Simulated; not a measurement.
# VTe8Mo3: the cost of one run

Computed with an electronic-structure code (DFT PBE, scalar-relativistic, plane waves, PAW, unless a step's input says otherwise).

1 further run of the same task is left out (it didn't finish).

## Step 1: The starting structure

It takes space group P-6m2 (No. 187, hexagonal). The conventional cell has a = 2.723 Å, b = 2.723 Å, c = 53.618 Å, α = 90.00°, β = 90.00°, γ = 120.00°. Around V (site symmetry -6m2) lie 6 Te at 2.08 Å. Te (site symmetry 3m) has 3 Mo at 2.08 Å as nearest neighbours. Te (site symmetry 3m) is surrounded by 3 V at 2.08 Å. Around Mo (site symmetry 3m) lie 6 Te at 2.08 Å. Around Mo (site symmetry -6m2) lie 6 Te at 2.08 Å.

Structure file:

```xyz
12
Lattice="2.7233 0.0000 0.0000 -1.3616 2.3584 0.0000 0.0000 0.0000 53.6181" Properties=species:S:1:pos:R:3 pbc="T T T"
V     0.0000    0.0000    0.0000
Te    0.0000    1.5723   12.0353
Te    0.0000    1.5723   25.4398
Te    0.0000    1.5723   38.8444
Te    0.0000    1.5723   52.2489
Te    0.0000    1.5723    1.3692
Te    0.0000    1.5723   14.7737
Te    0.0000    1.5723   28.1782
Te    0.0000    1.5723   41.5828
Mo    0.0000    0.0000   13.4045
Mo    0.0000    0.0000   26.8090
Mo    0.0000    0.0000   40.2136
```

The start is an ordering of an alloy on its end members' structure types: elements ordered on the sites of the Te2Mo type, V/Mo on Mo (P-6m2, No. 187).

## Step 2: Probe: one point on a coarse mesh

input.yaml

```yaml
crystal:
  lattice:
    - [2.72329698, 0.0, 0.0]
    - [-1.36164849, 2.35844436, 0.0]
    - [0.0, 0.0, 53.61808069]
  atoms:
    - { symbol: V, position: [0.0, 0.0, 0.0], spin: 2.0 }
    - { symbol: Te, position: [0.33333333, 0.66666667, 0.22446387] }
    - { symbol: Te, position: [0.33333333, 0.66666667, 0.47446387] }
    - { symbol: Te, position: [0.33333333, 0.66666667, 0.72446387] }
    - { symbol: Te, position: [0.33333333, 0.66666667, 0.97446387] }
    - { symbol: Te, position: [0.33333333, 0.66666667, 0.02553613] }
    - { symbol: Te, position: [0.33333333, 0.66666667, 0.27553613] }
    - { symbol: Te, position: [0.33333333, 0.66666667, 0.52553613] }
    - { symbol: Te, position: [0.33333333, 0.66666667, 0.77553613] }
    - { symbol: Mo, position: [0.0, 0.0, 0.25] }
    - { symbol: Mo, position: [0.0, 0.0, 0.5] }
    - { symbol: Mo, position: [0.0, 0.0, 0.75] }
basis:
  ecutwfc: 420
kpoints:
  mp_grid: { grid: [6, 6, 1] }
hamiltonian:
  xc: pbe
scf:
  occupations: { method: gaussian, width: 0.1 }
  lower_state_search: "off"
output:
  forces: true
  stress: true
  eigenvalues: true
  populations: true
magnetization:
  spin_polarized: true
```

On the command line:

```sh
$ dft run input.yaml --threads 4 --pin off --max-ram 8192MiB --backend cpu --events-out ev --progress --plain --runs-dir out
```

What time and memory should one allow on 4 threads of Arm Neoverse V2, shared host?

About 65 s, with a peak of 1.2 GiB.
